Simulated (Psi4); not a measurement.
# SiH4Te (SMILES [SiH3][TeH]) at M06-2X/def2-TZVP (core potential)

Aim: the vertical ionisation energy of SiH4Te at M06-2X/def2-TZVP (core potential), from 2 runs. 

Program for the calculation: Psi4 1.11.

1 further run of the same task is left out (set aside as unsound or not needed).

### Step 1. The molecule

SiH4Te has 6 atoms, charge 0, and is taken as a singlet. As SMILES, `[SiH3][TeH]`. The coordinates come from a PBE0-D4/def2-TZVP relaxation.

Bond lengths: Si1–Te2 2.494 Å, Si1–H3 1.484 Å, Si1–H4 1.484 Å, Si1–H5 1.484 Å, Te2–H6 1.658 Å. Angles: Si1–Te2–H6 91.7°, Te2–Si1–H3 111.4°, Te2–Si1–H4 104.9°, Te2–Si1–H5 111.4°, H3–Si1–H4 109.9°, H3–Si1–H5 109.3°, H4–Si1–H5 109.9°.

### Step 2. Energy and gradient at M06-2X/def2-TZVP (core potential)

Input file h4site.in:

```
memory 1600 mb

molecule {
  0 1
  Si    -0.296600    -0.269700    -0.519700
  Te    -0.105900     0.800200     1.725000
  H      0.381100    -1.589500    -0.550900
  H     -1.754100    -0.446400    -0.735900
  H      0.269400     0.597600    -1.582500
  H      1.548100     0.843900     1.617900
  symmetry c1
}

set {
  basis                def2-TZVP
  puream               true
  e_convergence        1e-09
  d_convergence        1e-08
  scf_type             pk
  dft_radial_points    99
  dft_spherical_points 590
}

energy_value, wavefunction = gradient("m06-2x", return_wfn=True)
oeprop(wavefunction, "WIBERG_LOWDIN_INDICES", "MULLIKEN_CHARGES", "DIPOLE", title="M06-2X")
```

Launch:

```console
$ psi4 -n 1 h4site.in h4site.out
```

h4site.out:

```text
Psi4 1.11 release

gradient() will perform analytic gradient computation.

   => Loading Basis Set <=

    Name: DEF2-TZVP
    Role: ORBITAL
    Keyword: BASIS

    !!!  WARNING: ECP capability is in beta. Please check occupations closely.  !!!

         ---------------------------------------------------------
                                   SCF
                              RKS Reference
                        1 Threads,   1525 MiB Core
         ---------------------------------------------------------

  ==> Geometry <==

    Molecular point group: c1
    Full point group: C1

    Geometry (in Angstrom), charge = 0, multiplicity = 1:

       Center              X                  Y                   Z               Mass
    ------------   -----------------  -----------------  -----------------  -----------------
         SI          -0.163152693408    -0.861410817074    -1.806104234038    27.976926534650
         TE           0.027547306592     0.208489182926     0.438595765962   129.906222748000
         H            0.514547306592    -2.181210817074    -1.837304234038     1.007825032230
         H           -1.620652693408    -1.038110817074    -2.022304234038     1.007825032230
         H            0.402847306592     0.005889182926    -2.868904234038     1.007825032230
         H            1.681547306592     0.252189182926     0.331495765962     1.007825032230

  Running in c1 symmetry.

  Rotational constants: A =      1.94503  B =      0.10180  C =      0.10013 [cm^-1]
  Rotational constants: A =  58310.42232  B =   3052.02324  C =   3001.96664 [MHz]
  Nuclear repulsion =  109.024305306250696

  Charge       = 0
  Multiplicity = 1
  Electrons    = 42
  Nalpha       = 21
  Nbeta        = 21

  ==> Algorithm <==

  SCF Algorithm Type is PK.
  DIIS enabled.
  MOM disabled.
  Fractional occupation disabled.
  Guess Type is SAD.
  Energy threshold   = 1.00e-09
  Density threshold  = 1.00e-08
  Integral threshold = 1.00e-12

  ==> Primary Basis <==

  Basis Set: DEF2-TZVP
    Blend: DEF2-TZVP
    Number of shells: 45
    Number of basis functions: 111
    Number of Cartesian functions: 125
    Spherical Harmonics?: true
    Max angular momentum: 3

  Core potential: DEF2-TZVP
    Number of shells: 4
    Number of ECP primitives: 18
    Number of ECP core electrons: 28
    Max angular momentum: 3

  ==> DFT Potential <==

   => LibXC <=

    Version 7.1.2

   => Composite Functional: M06-2X <=

    Deriv               =              1
    GGA                 =           TRUE
    Meta                =           TRUE

    Exchange Hybrid     =           TRUE
    MP2 Hybrid          =          FALSE

   => Exchange Functionals <=

    1.0000   XC_HYB_MGGA_X_M06_2X

   => Exact (HF) Exchange <=

    0.5400               HF

   => Correlation Functionals <=

    1.0000   XC_MGGA_C_M06_2X

   => LibXC Density Thresholds  <==

    XC_MGGA_C_M06_2X:  1.00E-12
    XC_HYB_MGGA_X_M06_2X:  1.00E-15

   => Molecular Quadrature <=

    Radial Scheme          =       TREUTLER
    Pruning Scheme         =           NONE
    Nuclear Scheme         =       TREUTLER

    Blocking Scheme        =         OCTREE
    BS radius alpha        =              1
    Pruning alpha          =              1
    Radial Points          =             99
    Spherical Points       =            590
    Total Points           =         332370
    Total Blocks           =           2457
    Max Points             =            256
    Max Functions          =            110
    Weights Tolerance      =       1.00E-15

  ==> Integral Setup <==

  Using in-core PK algorithm.
   Calculation information:
      Number of atoms:                   6
      Number of AO shells:              45
      Number of primitives:             81
      Number of atomic orbitals:       125
      Number of basis functions:       111

      Integral cutoff                 1.00e-12
      Number of threads:                 1

  Performing in-core PK
  Using 38644872 doubles for integral storage.
  We computed 481376 shell quartets total.
  Whereas there are 536130 unique shell quartets.

  ==> DiskJK: Disk-Based J/K Matrices <==

    J tasked:                  Yes
    K tasked:                  Yes
    wK tasked:                  No
    Memory [MiB]:             1029
    Schwarz Cutoff:          1E-12

  Cached 5.3% of DFT collocation blocks in 0.104 [GiB].

  Minimum eigenvalue in the overlap matrix is 2.8439055045E-03.
  Reciprocal condition number of the overlap matrix is 5.6609724005E-04.
    Using symmetric orthogonalization.

  ==> Pre-Iterations <==

  SCF Guess: Superposition of Atomic Densities via on-the-fly atomic UHF (no occupation information).

   -------------------------
    Irrep   Nso     Nmo
   -------------------------
     A        111     111
   -------------------------
    Total     111     111
   -------------------------

  ==> Iterations <==

                        Total Energy        Delta E     RMS |[F,P]|

   @RKS iter SAD:  -557.68877371672647   -5.57689e+02   0.00000e+00
   @RKS iter   1:  -559.53913088435377   -1.85036e+00   7.17841e-03 ADIIS/DIIS
   @RKS iter   2:  -559.67739574618963   -1.38265e-01   6.00132e-03 ADIIS/DIIS
   @RKS iter   3:  -559.81952105668756   -1.42125e-01   3.42967e-04 ADIIS/DIIS
   @RKS iter   4:  -559.81999199439076   -4.70938e-04   1.73081e-04 ADIIS/DIIS
   @RKS iter   5:  -559.82011731680109   -1.25322e-04   5.03281e-05 DIIS
   @RKS iter   6:  -559.82012924883759   -1.19320e-05   1.24170e-05 DIIS
   @RKS iter   7:  -559.82013003418865   -7.85351e-07   1.54699e-06 DIIS
   @RKS iter   8:  -559.82013007319881   -3.90102e-08   3.77094e-07 DIIS
   @RKS iter   9:  -559.82013007415082   -9.52014e-10   1.37792e-07 DIIS
   @RKS iter  10:  -559.82013007431044   -1.59616e-10   4.98006e-08 DIIS
   @RKS iter  11:  -559.82013007433500   -2.45564e-11   1.03083e-08 DIIS
   @RKS iter  12:  -559.82013007433977   -4.77485e-12   2.06883e-09 DIIS
  Energy and wave function converged.

  ==> Post-Iterations <==

   Electrons on quadrature grid:
      Ntotal   =   42.0000006887 ; deviation = 6.887e-07

    Orbital Energies [Eh]
    ---------------------

    Doubly Occupied:

       1A    -67.027666     2A     -6.509701     3A     -5.567590
       4A     -4.614487     5A     -4.610950     6A     -4.604559
       7A     -3.878772     8A     -3.877094     9A     -3.876891
      10A     -1.736267    11A     -1.733291    12A     -1.727448
      13A     -1.724595    14A     -1.724278    15A     -0.721689
      16A     -0.603218    17A     -0.435878    18A     -0.420872
      19A     -0.398761    20A     -0.347890    21A     -0.279571

    Virtual:

      22A      0.001572    23A      0.021994    24A      0.058308
      25A      0.065515    26A      0.083189    27A      0.151281
      28A      0.156862    29A      0.166617    30A      0.168883
      31A      0.192383    32A      0.192789    33A      0.204792
      34A      0.210884    35A      0.245448    36A      0.248950
      37A      0.333195    38A      0.341707    39A      0.349732
      40A      0.376801    41A      0.391380    42A      0.409529
      43A      0.424653    44A      0.496147    45A      0.530053
      46A      0.585698    47A      0.588980    48A      0.622433
      49A      0.821243    50A      0.825093    51A      0.840117
      52A      0.846004    53A      0.880870    54A      0.881354
      55A      0.934739    56A      0.945859    57A      1.011296
      58A      1.026679    59A      1.052488    60A      1.052951
      61A      1.073648    62A      1.078295    63A      1.083467
      64A      1.091652    65A      1.095705    66A      1.132003
      67A      1.235243    68A      1.305995    69A      1.356825
      70A      1.363574    71A      1.370838    72A      1.387227
      73A      1.404486    74A      1.416611    75A      1.460487
      76A      1.490199    77A      1.501531    78A      1.681764
      79A      1.725522    80A      1.850861    81A      1.870609
      82A      1.886790    83A      1.979405    84A      1.985591
      85A      1.986812    86A      2.038251    87A      2.143864
      88A      2.268652    89A      2.338469    90A      2.339622
      91A      2.614427    92A      2.696745    93A      2.830759
      94A      2.837161    95A      2.966717    96A      2.995650
      97A      2.999883    98A      3.028445    99A      3.066916
     100A      3.141646   101A      3.177077   102A      4.045439
     103A      6.237246   104A      6.242300   105A      6.390595
     106A     10.530379   107A     38.704670   108A     38.757586
     109A     38.820102   110A     40.870444   111A    104.061873

    Final Occupation by Irrep:
              A
    DOCC [    21 ]
    NA   [    21 ]
    NB   [    21 ]

  @RKS Final Energy:  -559.82013007433977

   => Energetics <=

    Nuclear Repulsion Energy =            109.0243053062506959
    One-Electron Energy =               -1088.1498121783415627
    Two-Electron Energy =                 439.9457750493554613
    DFT Exchange-Correlation Energy =     -20.6403982516044167
    Empirical Dispersion Energy =           0.0000000000000000
    VV10 Nonlocal Energy =                  0.0000000000000000
    Total Energy =                       -559.8201300743398861

Computation Completed

Properties will be evaluated at   0.000000,   0.000000,   0.000000 [a0]

Properties computed using the SCF density matrix

 Multipole Moments:

 ------------------------------------------------------------------------------------
     Multipole            Electronic (a.u.)      Nuclear  (a.u.)        Total (a.u.)
 ------------------------------------------------------------------------------------

 L = 1.  Multiply by 2.5417464519 to convert [e a0] to [Debye]
 Dipole X            :          1.2801120           -1.2183312            0.0617808
 Dipole Y            :         18.8145387          -18.9298672           -0.1153285
 Dipole Z            :         39.7276653          -39.9793820           -0.2517167
 Magnitude           :                                                    0.2836879

 ------------------------------------------------------------------------------------

	total time  =         33 seconds =       0.55 minutes

         ------------------------------------------------------------
                                   SCF GRAD
         ------------------------------------------------------------

  ==> Geometry <==

    Molecular point group: c1
    Full point group: C1

    Geometry (in Angstrom), charge = 0, multiplicity = 1:

       Center              X                  Y                   Z               Mass
    ------------   -----------------  -----------------  -----------------  -----------------
         SI          -0.163152693408    -0.861410817074    -1.806104234038    27.976926534650
         TE           0.027547306592     0.208489182926     0.438595765962   129.906222748000
         H            0.514547306592    -2.181210817074    -1.837304234038     1.007825032230
         H           -1.620652693408    -1.038110817074    -2.022304234038     1.007825032230
         H            0.402847306592     0.005889182926    -2.868904234038     1.007825032230
         H            1.681547306592     0.252189182926     0.331495765962     1.007825032230

  Nuclear repulsion =  109.024305306250696

  ==> Basis Set <==

  Basis Set: DEF2-TZVP
    Blend: DEF2-TZVP
    Number of shells: 45
    Number of basis functions: 111
    Number of Cartesian functions: 125
    Spherical Harmonics?: true
    Max angular momentum: 3

  Core potential: DEF2-TZVP
    Number of shells: 4
    Number of ECP primitives: 18
    Number of ECP core electrons: 28
    Max angular momentum: 3

  ==> DirectJKGrad: Integral-Direct SCF Gradients <==

    Gradient:                    1
    J tasked:                  Yes
    K tasked:                  Yes
    wK tasked:                  No
    Integrals threads:           1
    Schwarz Cutoff:          1E-12

  ==> DFT Potential <==

   => LibXC <=

    Version 7.1.2

   => Composite Functional: M06-2X <=

    Deriv               =              1
    GGA                 =           TRUE
    Meta                =           TRUE

    Exchange Hybrid     =           TRUE
    MP2 Hybrid          =          FALSE

   => Exchange Functionals <=

    1.0000   XC_HYB_MGGA_X_M06_2X

   => Exact (HF) Exchange <=

    0.5400               HF

   => Correlation Functionals <=

    1.0000   XC_MGGA_C_M06_2X

   => LibXC Density Thresholds  <==

    XC_MGGA_C_M06_2X:  1.00E-12
    XC_HYB_MGGA_X_M06_2X:  1.00E-15

   => Molecular Quadrature <=

    Radial Scheme          =       TREUTLER
    Pruning Scheme         =           NONE
    Nuclear Scheme         =       TREUTLER

    Blocking Scheme        =         OCTREE
    BS radius alpha        =              1
    Pruning alpha          =              1
    Radial Points          =             99
    Spherical Points       =            590
    Total Points           =         332370
    Total Blocks           =           2457
    Max Points             =            256
    Max Functions          =            110
    Weights Tolerance      =       1.00E-15

  -Total Gradient:
     Atom            X                  Y                   Z
    ------   -----------------  -----------------  -----------------
       1        0.000903312380     0.001654403329     0.003423661178
       2       -0.000928162184     0.000244349522     0.000639065057
       3        0.001438367828    -0.003143241710    -0.000517131045
       4       -0.003255092117    -0.000424728584    -0.000557082197
       5        0.001199912496     0.001714768329    -0.002802010207
       6        0.000640703664    -0.000043758368    -0.000189856115

	total time  =         12 seconds =       0.20 minutes

Properties will be evaluated at   0.000000,   0.000000,   0.000000 [a0]

Properties computed using the M06-2X density matrix

 Multipole Moments:

 ------------------------------------------------------------------------------------
     Multipole            Electronic (a.u.)      Nuclear  (a.u.)        Total (a.u.)
 ------------------------------------------------------------------------------------

 L = 1.  Multiply by 2.5417464519 to convert [e a0] to [Debye]
 Dipole X            :          1.2801120           -1.2183312            0.0617808
 Dipole Y            :         18.8145387          -18.9298672           -0.1153285
 Dipole Z            :         39.7276653          -39.9793820           -0.2517167
 Magnitude           :                                                    0.2836879

 ------------------------------------------------------------------------------------
  Mulliken Charges: (a.u.)
   Center  Symbol    Alpha    Beta     Spin     Total
       1    SI     6.92505  6.92505  0.00000  0.14990
       2    TE    12.10333 12.10333  0.00000 -0.20665
       3     H     0.50331  0.50331  0.00000 -0.00662
       4     H     0.50438  0.50438  0.00000 -0.00876
       5     H     0.50329  0.50329  0.00000 -0.00658
       6     H     0.46064  0.46064  0.00000  0.07871

   Total alpha = 21.00000, Total beta = 21.00000, Total charge =  0.00000

  Wiberg Bond Indices using Orthogonal Lowdin Orbitals:

  Irrep: 1 Size: 6 x 6

                 1                   2                   3                   4                   5

    1     0.00000000000000     1.54094972525128     0.97504653020947     0.97190888656484     0.97500943875967
    2     1.54094972525128     0.00000000000000     0.03987292251914     0.03992717531838     0.03989392435519
    3     0.97504653020947     0.03987292251914     0.00000000000000     0.01393294780943     0.01490389890724
    4     0.97190888656484     0.03992717531838     0.01393294780943     0.00000000000000     0.01392278360568
    5     0.97500943875967     0.03989392435519     0.01490389890724     0.01392278360568     0.00000000000000
    6     0.05979412306999     1.02166748056438     0.00095378554442     0.00561652864511     0.00097260530027

                 6

    1     0.05979412306999
    2     1.02166748056438
    3     0.00095378554442
    4     0.00561652864511
    5     0.00097260530027
    6     0.00000000000000

  Atomic Valences:

 #  #
 Irrep: 1
      1:    4.522708703855250
      2:    2.682311228008370
      3:    1.044710084989693
      4:    1.045308321943445
      5:    1.044702650928052
      6:    1.089004523124166

    Psi4 run time: 0:00:45.45
```

It took 47 s on 1 thread of Intel Xeon Platinum 8488C (Sapphire Rapids), shared host; peak memory 0.65 GiB.

(Part 1 of 2 ends here.)
